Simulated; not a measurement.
# Sb: a trial structure relaxed, part 3 of 3

Aim: relax a trial structure of Sb and see where it ends.

DFT PBE, scalar-relativistic, plane waves, PAW. Earlier steps stand in the parts before.

## (5) A further run, with the input changed

input.yaml

```yaml
crystal:
  lattice:
    - [-1.9805842811, 1.9805842811, 7.7963469075]
    - [1.9805842811, -1.9805842811, 7.7963469075]
    - [1.9805842811, 1.9805842811, -7.7963469075]
  atoms:
    - { symbol: Sb, position: [0.791442132, 0.791442132, 0.0] }
    - { symbol: Sb, position: [0.541442132, 0.041442132, 0.5] }
    - { symbol: Sb, position: [0.208557868, 0.208557868, 0.0] }
    - { symbol: Sb, position: [0.958557868, 0.458557868, 0.5] }
basis:
  ecutwfc: 420
kpoints:
  mp_grid: { grid: [16, 16, 16] }
hamiltonian:
  xc: pbe
scf:
  occupations: { method: fixed }
  max_iter: 60
output:
  forces: true
  eigenvalues: true
  stress: true
```

Launch:

```sh
$ dft run input.yaml --threads 1 --pin off --max-ram 2560MiB --backend cpu --events-out ev --progress --plain --runs-dir out
```

Standard output, cut to the lines that bear on the results:

```text
Warning: RAYON_NUM_THREADS=1 ignored (pool sized by the plan → 1); use --threads N
[...]
Pseudopotentials: kind: paw
Pseudopotential: Sb, paw, valence charge 15, recommended cutoff 420 eV (normal), Sb.paw
Functional definition: PBE
[...]
Crystal: 4 atoms, lattice volume = 122.331 Å³
Basis set: ecut = 420 eV, 2407 PW (Γ), FFT grids on a1+a3, a2+a3, a3, exchange–correlation on 54×54×120 points (8 copies of the dense FFT grid, shifted against one another)
[...]
--- Forces (eV/Å), atoms counted from 1 ---
  atom   1  Sb     0.00000000    -0.00000000     0.06251930
  atom   2  Sb     0.00000000     0.00000000     0.06251930
  atom   3  Sb     0.00000000     0.00000000    -0.06251930
  atom   4  Sb     0.00000000     0.00000000    -0.06251930
[...]
--- Stress (GPa, compression-positive) ---
        3.135885      -0.000000      -0.000000
       -0.000000       3.135885      -0.000000
        0.000000      -0.000000       0.006540
  P = ⅓ Tr σ = 2.0928 GPa (20.928 kbar)
--- Band table (eV; the first three rows and the last of 349) ---
[...]
```

It took 3.1 min on 1 thread of Intel Xeon at 2.50GHz (Skylake/Cascade Lake), shared host; peak memory 1.1 GiB.

## (6) A look at that input

The run converged and reported no error, with warnings (band overlap at count, metallic iterate). Convergence says nothing about whether the input makes sense.

Look at the input: scf.occupations.method is fixed; scf.occupations.width is missing. What could go wrong: fixed occupations where they can't hold. The run converged, but that does not make its result sound.

To undo it: set scf.occupations.method to gaussian and scf.occupations.width to 0.1.

| run | ending | energy change | pressure (GPa) | gap (eV) | force (eV/Å) | cycles | time |
| --- | --- | --- | --- | --- | --- | --- | --- |
| step 4 | converged | 0 | 0.0 | 0.00 | 0.00 | - | 17 min |
| altered | converged | +103.6 meV/atom (σ→0) | 2.1 | 0.00 | 0.06 | 7 | 3.1 min |

Changing the smearing moves the energy by +103.6 meV/atom (σ→0 values), and the pressure goes from 0.0 to 2.1 GPa and the largest force goes from 0.00 to 0.06 eV/Å.

## (7) Summary of results

What follows sums up all 3 parts. Changes of volume or cell count from the first structure of part 1.

| quantity | value |
| --- | --- |
| symmetry at the end (tolerance 0.05 Å) | space group I4_1/amd (No. 141) |
| conventional cell | a = 3.961 Å, b = 3.961 Å, c = 15.593 Å, α = 90.00°, β = 90.00°, γ = 90.00° |
| volume | 30.58 Å³/atom |
| energy over the standard state | +0.18 eV/atom |
| gap on the mesh | none (metal) |

The space group I4_1/amd (No. 141) is kept, and the volume per atom grows by 23.4 % from the first guess. It lies above the element's standard state, so it is metastable at best. No finished test with a distortion of lower symmetry is shown, so the end may be a saddle point. Spin-orbit coupling is left out for Sb.
